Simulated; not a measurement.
# Sb2Se3: relaxing cell and atoms, single point and phonons

Aim: for Sb2Se3, 3 runs in a chain (relaxing cell and atoms, single point and phonons).

Computed with an electronic-structure code (DFT PBE+D3(BJ), scalar-relativistic, plane waves, PAW, and further levels as typed in the inputs, unless a step's input says otherwise).

### Step 1. The system as given

The structure is trigonal, space group R-3m (No. 166). Conventional cell: a = 4.000 Å, b = 4.000 Å, c = 28.500 Å, α = 90.00°, β = 90.00°, γ = 120.00°. Sb (site symmetry 3m) is surrounded by 6 Se at 2.80 to 2.97 Å. Se (site symmetry -3m) has 6 Sb at 2.97 Å as nearest neighbours. Se (site symmetry 3m) has 3 Sb at 2.80 Å as nearest neighbours.

Structure file:

```
Sb Se
1.0
     2.00000   -1.15470    9.50000
     0.00000    2.30940    9.50000
    -2.00000   -1.15470    9.50000
Sb Se
2 3
Cartesian
  0.0000 0.0000 11.3715
  0.0000 0.0000 17.1285
  0.0000 0.0000 0.0000
  0.0000 0.0000 6.0420
  0.0000 0.0000 22.4580
```

### Step 2. Relaxing cell and atoms: Sb2Se3, no spin, 5 GPa

The input, input.yaml:

```yaml
crystal:
  lattice:
    - [2.0, -1.1547005384, 9.5]
    - [0.0, 2.3094010768, 9.5]
    - [-2.0, -1.1547005384, 9.5]
  atoms:
    - { symbol: Sb, position: [0.399, 0.399, 0.399] }
    - { symbol: Sb, position: [0.601, 0.601, 0.601] }
    - { symbol: Se, position: [0.0, 0.0, 0.0] }
    - { symbol: Se, position: [0.212, 0.212, 0.212] }
    - { symbol: Se, position: [0.788, 0.788, 0.788] }
scf:
  occupations: { method: gaussian, width: 0.02 }
output:
  forces: true
  stress: true
  eigenvalues: true
hamiltonian:
  xc: pbe
  dispersion: d3bj
kpoints:
  mp_grid: { grid: [10, 10, 10] }
relax:
  f_tol: 0.001
  max_steps: 80
  cell: { stress_tol: 0.02, p_target: 5 }
```

On the command line:

```
dft run input.yaml --threads 8 --pin off --max-ram 32768MiB --backend cpu --events-out ev --progress --plain --runs-dir out
```

Log:

```text
Warning: RAYON_NUM_THREADS=8 ignored (pool sized by the plan → 8); use --threads N
basis.fft_grid_basis auto: the FFT boxes are laid along the combinations [[1, 0, -1], [0, 1, -1], [0, 0, 1]] of the cell's own vectors, 4.000, 4.000 and 9.777 Å long. The dense box has 27×27×72 points. Along the cell's own vectors, as sized, it would have 72×72×72, 7.11 times as many. Of the 12 symmetry operations that the crystal satisfies within crystal.symmetry.tolerance (time reversal apart; of a slab, those that keep its plane) the dense box along the cell's own vectors carries 12, and the one as laid loses 8 of those. basis.fft_grid_basis: typed keeps the cell's own vectors: state it where this run's energies or levels are differenced outside the engine with another run's, or held beside a run that keeps those vectors.
Engine: dft, x86_64-unknown-linux-gnu
Pseudopotentials: kind: paw
Pseudopotential: Sb, paw, valence charge 15, recommended cutoff 420 eV (normal), Sb.paw
Pseudopotential: Se, paw, valence charge 16, recommended cutoff 420 eV (normal), Se.paw
Functional definition: PBE
  parameter kappa = 0.804
  parameter beta = 0.06672455060314922
  exchange = pbe_x(kappa = kappa, mu = beta*pi^2/3)
  correlation = pbe_c(beta = beta)
Crystal: 5 atoms, lattice volume = 131.636 Å³
Basis set: ecut = 420 eV, 2587 PW (Γ), FFT grids on a1−a3, a2−a3, a3, exchange–correlation on 54×54×144 points (8 copies of the dense FFT grid, shifted against one another)
Bands: 47, of which v1, the nominal top of the filled ones, is band 39 counted from 1 (38 counted from 0)
Symmetry: 12 space group operations
Space group: R-3m (ITA 166), of the structure as read, at distance tolerance 5.1e-5 Å
k-points: 116 of 1000
Non-local potential: Sb, projectors of the file, l = 0: 2, l = 1: 2, l = 2: 2, l = 3: 2
Non-local potential: Se, projectors of the file, l = 0: 2, l = 1: 2, l = 2: 3, l = 3: 1
PAW form: soft (Blöchl's): semilocal exchange-correlation on the pseudo side does not see the compensation charge
PAW one-centre angular grid: Sb, 590 points (default); XC on 64 Gauss nodes
PAW one-centre angular grid: Se, 590 points (default); XC on 64 Gauss nodes
Initial density: superposition of atomic densities (neutral atoms: chi_scale 0, normalization atom), corrected by the library's trained network
Initial wavefunctions: pseudopotential atomic-orbital guess
Functional: x = pbe(κ = 0.804, μ = 0.2195149727645171), c = pbe(β = 0.06672455060314922)
SCF iter   1: F=—  HF=-29379.477727 eV  |F-HF|=—  |Δ(HF+E_count)|=         —  Δρ=1.61e-3  dr2=1.34e-2  ethr=1.77e-3  ⟨swp⟩=8.0  Hψ=21975  notcnv=0  defer=6
preconditioner: auto → Resta (q_TF=auto, 2.500 Å⁻¹)  ε∞=4.4  [insulator: Δε(μ)=0.211 eV  Ē_g=9.228 eV  σ=0.020 eV  W_gap=1.00  n_scr=36 (ndim 8)  ℏωp=17.1 eV  f_vac=0.025  D(μ)=0.00/eV (n_scr^D=0)  ε∞_Penn≈4.4]
SCF iter   2: F=—  HF=-29379.475302 eV  |F-HF|=—  |Δ(HF+E_count)|=   2.43e-3  Δρ=9.18e-4  dr2=1.71e-3  ethr=1.72e-5  ⟨swp⟩=2.8  Hψ=9202  notcnv=0  defer=176
SCF iter   3: F=—  HF=-29379.475308 eV  |F-HF|=—  |Δ(HF+E_count)|=   6.34e-6  Δρ=4.70e-4  dr2=2.94e-4  ethr=2.19e-6  ⟨swp⟩=1.8  Hψ=5598  notcnv=0  defer=176
SCF iter   4: F=—  HF=-29379.475467 eV  |F-HF|=—  |Δ(HF+E_count)|=   1.59e-4  Δρ=1.65e-4  dr2=4.00e-5  ethr=3.77e-7  ⟨swp⟩=2.5  Hψ=8470  notcnv=0  defer=176
SCF iter   5: F=—  HF=-29379.475493 eV  |F-HF|=—  |Δ(HF+E_count)|=   2.65e-5  Δρ=5.72e-5  dr2=4.55e-6  ethr=5.13e-8  ⟨swp⟩=2.0  Hψ=8640  notcnv=0  defer=176
SCF iter   6: F=—  HF=-29379.475497 eV  |F-HF|=—  |Δ(HF+E_count)|=   3.71e-6  Δρ=1.78e-5  dr2=4.58e-7  ethr=5.84e-9  ⟨swp⟩=2.0  Hψ=8149  notcnv=0  defer=176
SCF iter   7: F=-29379.475497 eV  HF=-29379.475497 eV  |F-HF|=7.68e-8  |Δ(HF+E_count)|=   1.07e-8  Δρ=7.72e-6  dr2=7.96e-8  ethr=1.28e-10  ⟨swp⟩=9.6  Hψ=23860  notcnv=0
SCF 1 converged in 7 iterations: F = -29379.475497 eV  dr2 = 7.96e-8
relax step   1: F+E_penalty+E_count = -29379.47549716 eV  Δ(F+E_penalty+E_count) = +0.000e0 eV  max|allowed force component| = 1.197e-1 eV/Å  Δτ_max = 0.0000 Å  P = +0.065 GPa  Ω = 131.636 Å³  (7 SCF iters, dr2 threshold 1.00e-7 eV, accepted)
Crystal: 5 atoms, lattice volume = 115.229 Å³
Basis set: ecut = 420 eV, 2239 PW (Γ), FFT grids on a1−a3, a2−a3, a3, exchange–correlation on 54×54×144 points (8 copies of the dense FFT grid, shifted against one another)
Initial density: handed on by an earlier stage of this run
Initial wavefunctions: those handed on with the density
iter 1 solved again at ethr=3.15e-4 eV; its pass at ethr=3.10e-3 eV (dr2=2.46e-1 eV) is discarded
SCF iter   1: F=—  HF=-29379.116044 eV  |F-HF|=—  |Δ(HF+E_count)|=         —  Δρ=6.95e-3  dr2=2.44e-1  ethr=3.15e-4  ⟨swp⟩=1.7  Hψ=25660  notcnv=0
preconditioner: auto → Resta (q_TF=auto, 2.557 Å⁻¹)  ε∞=4.5  [insulator: Δε(μ)=0.242 eV  Ē_g=9.799 eV  σ=0.020 eV  W_gap=1.00  n_scr=36 (ndim 8)  ℏωp=18.3 eV  f_vac=0.006  D(μ)=0.00/eV (n_scr^D=0)  ε∞_Penn≈4.5]
SCF iter   2: F=—  HF=-29379.085519 eV  |F-HF|=—  |Δ(HF+E_count)|=   3.05e-2  Δρ=3.57e-3  dr2=4.79e-2  ethr=3.12e-4  ⟨swp⟩=2.1  Hψ=6399  notcnv=0
SCF iter   3: F=—  HF=-29379.078350 eV  |F-HF|=—  |Δ(HF+E_count)|=   7.17e-3  Δρ=8.60e-4  dr2=1.25e-3  ethr=6.15e-5  ⟨swp⟩=3.0  Hψ=7710  notcnv=0
SCF iter   4: F=—  HF=-29379.078455 eV  |F-HF|=—  |Δ(HF+E_count)|=   1.04e-4  Δρ=1.72e-4  dr2=4.37e-5  ethr=1.60e-6  ⟨swp⟩=2.0  Hψ=8037  notcnv=0
SCF iter   5: F=—  HF=-29379.078468 eV  |F-HF|=—  |Δ(HF+E_count)|=   1.31e-5  Δρ=7.44e-5  dr2=8.17e-6  ethr=5.60e-8  ⟨swp⟩=2.0  Hψ=8816  notcnv=0
SCF iter   6: F=—  HF=-29379.078474 eV  |F-HF|=—  |Δ(HF+E_count)|=   5.90e-6  Δρ=2.72e-5  dr2=9.68e-7  ethr=1.05e-8  ⟨swp⟩=2.0  Hψ=8816  notcnv=0
SCF iter   7: F=-29379.078475 eV  HF=-29379.078475 eV  |F-HF|=1.25e-7  |Δ(HF+E_count)|=   8.84e-7  Δρ=8.34e-6  dr2=9.68e-8  ethr=6.41e-10  ⟨swp⟩=5.7  Hψ=22183  notcnv=0
SCF 2 converged in 7 iterations: F = -29379.078475 eV  dr2 = 9.68e-8
relax step   2: F+E_penalty+E_count = -29379.07847469 eV  Δ(F+E_penalty+E_count) = +3.970e-1 eV  max|allowed force component| = 4.702e-1 eV/Å  Δτ_max = 0.1002 Å  P = +9.673 GPa  Ω = 115.229 Å³  energy of the carried Pulay correction = +2.393e-3 eV  (7 SCF iters, dr2 threshold 5.00e-7 eV, accepted)
Crystal: 5 atoms, lattice volume = 121.008 Å³
Basis set: ecut = 420 eV, 2407 PW (Γ), FFT grids on a1−a3, a2−a3, a3, exchange–correlation on 54×54×144 points (8 copies of the dense FFT grid, shifted against one another)
iter 1 solved again at ethr=3.98e-5 eV; its pass at ethr=3.10e-3 eV (dr2=3.10e-2 eV) is discarded
SCF iter   1: F=—  HF=-29379.350713 eV  |F-HF|=—  |Δ(HF+E_count)|=         —  Δρ=2.42e-3  dr2=3.00e-2  ethr=3.98e-5  ⟨swp⟩=3.0  Hψ=27104  notcnv=0
preconditioner: auto → Resta (q_TF=auto, 2.536 Å⁻¹)  ε∞=4.5  [insulator: Δε(μ)=0.335 eV  Ē_g=9.555 eV  σ=0.020 eV  W_gap=1.00  n_scr=36 (ndim 8)  ℏωp=17.9 eV  f_vac=0.013  D(μ)=0.00/eV (n_scr^D=0)  ε∞_Penn≈4.5]
SCF iter   2: F=—  HF=-29379.347057 eV  |F-HF|=—  |Δ(HF+E_count)|=   3.66e-3  Δρ=1.23e-3  dr2=3.47e-3  ethr=3.85e-5  ⟨swp⟩=3.0  Hψ=7264  notcnv=0
SCF iter   3: F=—  HF=-29379.346684 eV  |F-HF|=—  |Δ(HF+E_count)|=   3.73e-4  Δρ=6.93e-4  dr2=9.30e-4  ethr=4.45e-6  ⟨swp⟩=2.5  Hψ=8603  notcnv=0
SCF iter   4: F=—  HF=-29379.346666 eV  |F-HF|=—  |Δ(HF+E_count)|=   1.74e-5  Δρ=2.92e-4  dr2=1.70e-4  ethr=1.19e-6  ⟨swp⟩=2.5  Hψ=10114  notcnv=0
SCF iter   5: F=—  HF=-29379.346666 eV  |F-HF|=—  |Δ(HF+E_count)|=   3.18e-7  Δρ=8.60e-5  dr2=1.29e-5  ethr=2.18e-7  ⟨swp⟩=2.4  Hψ=9139  notcnv=0
SCF iter   6: F=—  HF=-29379.346674 eV  |F-HF|=—  |Δ(HF+E_count)|=   7.94e-6  Δρ=2.57e-5  dr2=8.02e-7  ethr=1.65e-8  ⟨swp⟩=2.0  Hψ=9570  notcnv=0
SCF iter   7: F=-29379.346675 eV  HF=-29379.346675 eV  |F-HF|=6.98e-8  |Δ(HF+E_count)|=   1.30e-6  Δρ=6.91e-6  dr2=5.11e-8  ethr=6.41e-10  ⟨swp⟩=5.8  Hψ=23535  notcnv=0
SCF 3 converged in 7 iterations: F = -29379.346675 eV  dr2 = 5.11e-8
relax step   3: F+E_penalty+E_count = -29379.34667525 eV  Δ(F+E_penalty+E_count) = -2.682e-1 eV  max|allowed force component| = 5.283e-2 eV/Å  Δτ_max = 0.0223 Å  P = +4.705 GPa  Ω = 121.008 Å³  energy of the carried Pulay correction = +1.514e-3 eV  (7 SCF iters, dr2 threshold 5.00e-7 eV, accepted)
[... 10 lines left out ...]
relax step   4: F+E_penalty+E_count = -29379.33727380 eV  Δ(F+E_penalty+E_count) = +9.401e-3 eV  max|allowed force component| = 4.699e-2 eV/Å  Δτ_max = 0.0050 Å  P = +4.942 GPa  Ω = 120.614 Å³  energy of the carried Pulay correction = +1.573e-3 eV  (5 SCF iters, dr2 threshold 5.00e-7 eV, accepted)
[... 11 lines left out ...]
relax step   5: F+E_penalty+E_count = -29379.32457463 eV  Δ(F+E_penalty+E_count) = +1.270e-2 eV  max|allowed force component| = 1.307e-2 eV/Å  Δτ_max = 0.0159 Å  P = +5.036 GPa  Ω = 120.188 Å³  energy of the carried Pulay correction = +1.637e-3 eV  (6 SCF iters, dr2 threshold 1.38e-7 eV, accepted)
[... 10 lines left out ...]
relax step   6: F+E_penalty+E_count = -29379.32826723 eV  Δ(F+E_penalty+E_count) = -3.693e-3 eV  max|allowed force component| = 2.200e-3 eV/Å  Δτ_max = 0.0039 Å  P = +4.999 GPa  Ω = 120.305 Å³  energy of the carried Pulay correction = +1.619e-3 eV  (6 SCF iters, dr2 threshold 1.07e-8 eV, accepted)
[... 9 lines left out ...]
relax step   7: F+E_penalty+E_count = -29379.32839376 eV  Δ(F+E_penalty+E_count) = -1.265e-4 eV  max|allowed force component| = 1.058e-4 eV/Å  Δτ_max = 0.0002 Å  P = +5.000 GPa  Ω = 120.309 Å³  energy of the carried Pulay correction = +1.619e-3 eV  (5 SCF iters, dr2 threshold 3.02e-10 eV, accepted)
Basis set: ecut = 420 eV, 2359 PW (Γ), FFT grids on a1−a3, a2−a3, a3, exchange–correlation on 54×54×128 points (8 copies of the dense FFT grid, shifted against one another)
Initial wavefunctions: pseudopotential atomic-orbital guess (no wavefunctions were taken with the density)
iter 1 solved again at ethr=1.08e-7 eV; its pass at ethr=3.10e-3 eV (dr2=8.43e-5 eV) is discarded
SCF iter   1: F=—  HF=-29379.326670 eV  |F-HF|=—  |Δ(HF+E_count)|=         —  Δρ=7.15e-5  dr2=7.33e-7  ethr=1.08e-7  ⟨swp⟩=3.0  Hψ=35556  notcnv=0
preconditioner: auto → Resta (q_TF=auto, 2.538 Å⁻¹)  ε∞=4.5  [insulator: Δε(μ)=0.323 eV  Ē_g=9.566 eV  σ=0.020 eV  W_gap=1.00  n_scr=36 (ndim 8)  ℏωp=17.9 eV  f_vac=0.011  D(μ)=0.00/eV (n_scr^D=0)  ε∞_Penn≈4.5]
SCF iter   2: F=—  HF=-29379.326660 eV  |F-HF|=—  |Δ(HF+E_count)|=   9.09e-6  Δρ=3.87e-5  dr2=2.93e-7  ethr=9.40e-10  ⟨swp⟩=2.0  Hψ=9976  notcnv=0
SCF iter   3: F=—  HF=-29379.326661 eV  |F-HF|=—  |Δ(HF+E_count)|=   7.40e-7  Δρ=1.17e-5  dr2=3.92e-8  ethr=3.75e-10  ⟨swp⟩=2.0  Hψ=6992  notcnv=0
SCF iter   4: F=—  HF=-29379.326661 eV  |F-HF|=—  |Δ(HF+E_count)|=   7.26e-8  Δρ=2.27e-6  dr2=9.61e-9  ethr=5.03e-11  ⟨swp⟩=3.0  Hψ=9976  notcnv=0
SCF iter   5: F=—  HF=-29379.326661 eV  |F-HF|=—  |Δ(HF+E_count)|=  6.69e-10  Δρ=8.21e-7  dr2=4.81e-10  ethr=1.23e-11  ⟨swp⟩=1.5  Hψ=5743  notcnv=0
SCF iter   6: F=—  HF=-29379.326661 eV  |F-HF|=—  |Δ(HF+E_count)|=  4.00e-11  Δρ=1.73e-7  dr2=2.34e-11  ethr=1.00e-12  ⟨swp⟩=2.0  Hψ=6080  notcnv=0
SCF iter   7: F=-29379.326661 eV  HF=-29379.326661 eV  |F-HF|=7.28e-12  |Δ(HF+E_count)|=  3.64e-12  Δρ=4.32e-8  dr2=3.20e-12  ethr=1.00e-12  ⟨swp⟩=5.5  Hψ=23967  notcnv=0
SCF 8 converged in 7 iterations: F = -29379.326661 eV  dr2 = 3.20e-12
relax step   8: F+E_penalty+E_count = -29379.32666130 eV  Δ(F+E_penalty+E_count) = +1.732e-3 eV  max|allowed force component| = 2.579e-4 eV/Å  Δτ_max = 0.0000 Å  P = +5.002 GPa  Ω = 120.309 Å³  stress off target by 3.56e-3 GPa  SCF on the basis re-selected at this cell (its energy is not comparable with the rows above)  (7 SCF iters)
basis re-selected at this cell: Δ(F+E_penalty+E_count) = +1.732e-3 eV, ΔP = +0.002 GPa vs the last step (what re-selecting the basis moved, of the pressure what is left beyond the Pulay correction that the steps carried, after the strain that the cell walked since its last selection, with what the two solves' SCF thresholds leave and, on support functions, any second-order correction that the steps lacked; it is no measure of the basis error at this ecutwfc). The dense FFT grid was sized anew with the basis: this SCF ran on 27×27×64 points, the steps before it on 27×27×72, so part of this shift can come from that change (see relax.cell in the input reference). This SCF's stress stands 3.56e-3 GPa from its target on what of the cell is left free (relax.cell.stress_tol is 2.00e-2 GPa) and its largest allowed force component is 2.58e-4 eV/Å (relax.f_tol is 1.00e-3 eV/Å): within both
SCF converged after 7 iterations
Free energy (F): -29379.326661 eV
Harris-Foulkes:  -29379.326661 eV  (|F-HF|=7.28e-12)
Internal energy: -29379.326661 eV  (E = F + TS)
E sigma→0 (E₀):  -29379.326661 eV
Fermi energy:    11.177880 eV
--- Per-component energies (eV) ---
  E_band       = -1362.947055
  E_kinetic    = 772.842501
  E_local      = -9779.561283  (includes V_loc(G=0)·N_el)
  E_nonlocal   = -1063.501190
  E_hartree    = 4762.237829
  E_xc         = -592.546344
  E_vxc        = -490.854762  (∫ρ·V_xc dr)
  E_paw        = -14881.407190  (= ΣΔE_a)
  E_vpaw       = -326.346124  (= ΣTr[D̂ρ^β])
  E_aug_tail   = -0.001771  (compensation charges beyond the density's cutoff)
  E_ewald      = -8595.140340
  E_disp       = -2.248873  (pairwise vdW)
  E_smearing   = -0.000000  (= −TS)
  E_closure    = 0.000000  (closes the sum)
  Σ components = -29379.326661   (vs F -29379.326661, Δ=0.00e0)
--- Forces (eV/Å), atoms counted from 1 ---
  atom   1  Sb    -0.00000000     0.00000000    -0.00010952
  atom   2  Sb    -0.00000000    -0.00000000     0.00010952
  atom   3  Se     0.00000000     0.00000000    -0.00000000
  atom   4  Se     0.00000000     0.00000000    -0.00025790
  atom   5  Se    -0.00000000    -0.00000000     0.00025790
  max |Σ_I F_I| component: 7.23e-19 eV/Å
--- Stress (GPa, compression-positive) ---
        5.003559       0.000000      -0.000000
        0.000000       5.003559       0.000000
       -0.000000       0.000000       4.999550
  P = ⅓ Tr σ = 5.0022 GPa (50.022 kbar)
--- Band table (eV; the first three rows and the last of 116) ---
  k-point 0: bands = ["-37.1720", "-37.1719", "-37.1719", "-37.1707", "-37.1682", "-37.1682", "-37.1615", "-37.1615", "-37.1612", "-37.1612", "-37.0820", "-37.0719", "-37.0719", "-37.0368", "-37.0368", "-18.7945", "-18.7945", "-18.7938", "-18.7938", "-18.7863", "-18.7850", "-18.7809", "-18.7809", "-18.7797", "-18.7797", "-4.4272", "-3.1805", "-3.0902", "1.8765", "2.8215", "8.3998", "8.3998", "8.4214", "8.4505", "8.5156", "8.5156", "9.2052", "9.2052", "10.9440", "11.4801", "11.6611", "11.6611", "13.0474", "13.4489", "13.4489", "15.9673", "17.1290"]
  k-point 1: bands = ["-37.1722", "-37.1720", "-37.1717", "-37.1708", "-37.1682", "-37.1682", "-37.1615", "-37.1615", "-37.1611", "-37.1611", "-37.0820", "-37.0719", "-37.0719", "-37.0368", "-37.0368", "-18.7948", "-18.7940", "-18.7932", "-18.7925", "-18.7856", "-18.7843", "-18.7816", "-18.7811", "-18.7804", "-18.7798", "-4.3285", "-3.1431", "-2.9798", "1.8411", "2.7785", "7.3036", "7.5359", "7.9657", "8.2016", "8.8187", "8.8698", "9.1620", "9.6463", "10.2593", "11.8484", "12.1237", "12.5743", "13.0164", "13.3253", "13.4827", "15.7561", "16.3295"]
  k-point 2: bands = ["-37.1722", "-37.1720", "-37.1713", "-37.1708", "-37.1684", "-37.1681", "-37.1616", "-37.1614", "-37.1611", "-37.1610", "-37.0819", "-37.0719", "-37.0719", "-37.0368", "-37.0367", "-18.7959", "-18.7949", "-18.7898", "-18.7891", "-18.7844", "-18.7833", "-18.7822", "-18.7817", "-18.7815", "-18.7799", "-4.0399", "-2.9964", "-2.7181", "1.6823", "2.6026", "6.4505", "6.4874", "7.0329", "7.4940", "8.1632", "9.0892", "9.1245", "9.5056", "10.4565", "12.0727", "12.5600", "12.6736", "13.3254", "13.3802", "14.6429", "14.9178", "16.4850"]
  k-point 115: bands = ["-37.1720", "-37.1720", "-37.1720", "-37.1707", "-37.1682", "-37.1682", "-37.1615", "-37.1615", "-37.1612", "-37.1612", "-37.0820", "-37.0719", "-37.0719", "-37.0368", "-37.0368", "-18.7945", "-18.7945", "-18.7937", "-18.7937", "-18.7862", "-18.7851", "-18.7809", "-18.7809", "-18.7797", "-18.7797", "-4.0825", "-4.0710", "-2.3738", "1.0722", "3.7737", "7.1975", "8.3257", "8.3257", "8.8241", "8.8241", "8.8873", "8.8873", "9.7955", "10.1471", "11.9621", "12.1961", "12.1961", "12.8284", "12.8284", "13.0295", "15.7406", "16.8050"]
--- Relaxed structure (7 steps of the walk, 7 accepted, 1 SCFs on fresh bases) ---
  F+E_penalty+E_count = -29379.32666130 eV   max|allowed force component| = 2.579e-4 eV/Å   (the final SCF, on the basis selected at the relaxed cell)
  cell:  # Å, volume = 120.3090 Å³
    - [1.9653888342491896, -1.1347177725160553, 8.99105326155474]
    - [-2.4918947492327987e-17, 2.269435545032109, 8.99105326155474]
    - [-1.9653888342491896, -1.1347177725160553, 8.99105326155474]
  atoms:
    - { symbol: Sb, position: [0.4012748312632103, 0.40127483126321034, 0.40127483126321034] }
    - { symbol: Sb, position: [0.5987251687367898, 0.5987251687367899, 0.5987251687367898] }
    - { symbol: Se, position: [-2.4727417968967475e-20, -2.472741796896778e-20, -2.4727417968967713e-20] }
    - { symbol: Se, position: [0.20710848879273994, 0.20710848879273994, 0.20710848879273994] }
    - { symbol: Se, position: [0.7928915112072603, 0.7928915112072604, 0.7928915112072603] }
```

Run time: 37 s. Hardware: 8 threads of Intel Xeon Platinum 8488C (Sapphire Rapids), shared host; peak memory 1 GiB.

Step by step:

```
step  energy from step 1 (eV/cell)  largest force component (eV/Å)  pressure (GPa)  volume (Å³)
   1                        0.0000                          0.1197            0.07       131.64
   2                        0.3970                          0.4702            9.67       115.23
   3                        0.1288                          0.0528            4.70       121.01
   4                        0.1382                          0.0470            4.94       120.61
   5                        0.1509                          0.0131            5.04       120.19
   6                        0.1472                          0.0022            5.00       120.30
   7                        0.1471                          0.0001            5.00       120.31
   8                        0.1488                          0.0003            5.00       120.31
```

Step 1 is the start. Step 8 repeats the geometry before it on a plane-wave basis chosen anew for that cell, so its energy need not be comparable with the rows above.

Lengths and angles in the start's conventional setting:

«Before» is this run's own start.

|  | before | after | change |
| --- | --- | --- | --- |
| a (Å) | 4.000 | 3.931 | -1.7 % |
| b (Å) | 4.000 | 3.931 | -1.7 % |
| c (Å) | 28.500 | 26.973 | -5.4 % |
| volume (Å³/atom) | 26.33 | 24.06 | -8.6 % |
| shortest distance (Å) | 2.802 | 2.761 | -1.5 % |
| space group (0.01 Å) | R-3m | R-3m | same |

The run keeps the 12 symmetry operations of the start, so it could not have lowered the symmetry.

### Step 3. Single point: PBE with spin-orbit coupling

It takes the final geometry of step 2.

The input, input.yaml:

```yaml
crystal:
  lattice:
    - [1.9653888342, -1.1347177725, 8.9910532616]
    - [0.0, 2.269435545, 8.9910532616]
    - [-1.9653888342, -1.1347177725, 8.9910532616]
  atoms:
    - { symbol: Sb, position: [0.4012748313, 0.4012748313, 0.4012748313] }
    - { symbol: Sb, position: [0.5987251687, 0.5987251687, 0.5987251687] }
    - { symbol: Se, position: [0.0, 0.0, 0.0] }
    - { symbol: Se, position: [0.2071084888, 0.2071084888, 0.2071084888] }
    - { symbol: Se, position: [0.7928915112, 0.7928915112, 0.7928915112] }
scf:
  occupations: { method: gaussian, width: 0.02 }
output:
  eigenvalues: true
  topological_invariants: true
magnetization:
  noncollinear: true
  spin_orbit: true
hamiltonian:
  xc: pbe
  pseudopotentials: { kind: paw_fr }
kpoints:
  mp_grid: { grid: [10, 10, 10] }
```

On the command line:

```
dft run input.yaml --threads 8 --pin off --max-ram 32768MiB --backend cpu --events-out ev --progress --plain --runs-dir out
```

Log, cut to the lines that bear on the results:

```text
Warning: RAYON_NUM_THREADS=8 ignored (pool sized by the plan → 8); use --threads N
[...]
band count auto-derived: 118 (N_el = 78.0; filled up to band 78; 94 without output.topological_invariants, output.pair_interaction, output.eigenstates.de_dk, output.active_space.bands or, under a hybrid functional, output.transmission)
[...]
Pseudopotentials: kind: paw_fr
Pseudopotential: Sb, paw_fr, valence charge 15, recommended cutoff 420 eV (normal), Sb.paw#standard-fr
[...]
--- Band table (eV; the first three rows and the last of 116) ---
[...]
--- Topological invariants of the lowest 78 bands, as many as the electrons (of this functional, at the state reached) ---
  Z2 = 1;(000), z4 = 3
  bands 78 and 79 are separated throughout the zone, as estimated from the states at the SCF's k-points
  smallest direct gap kept (no minimum is searched for): 0.2360 eV, known to 6.5e-4 eV, at k = (0.1750, 0.1750, 0.4625) in reciprocal vectors
  plane       ν
  k1 = 0      1
  k1 = 1/2    0
  k2 = 0      1
  k2 = 1/2    0
  k3 = 0      1
  k3 = 1/2    0
```

Wall time 8 min (8 threads of Intel Xeon Platinum 8488C (Sapphire Rapids), shared host); peak memory 5.7 GiB.

(Part 1 of 2 ends here.)
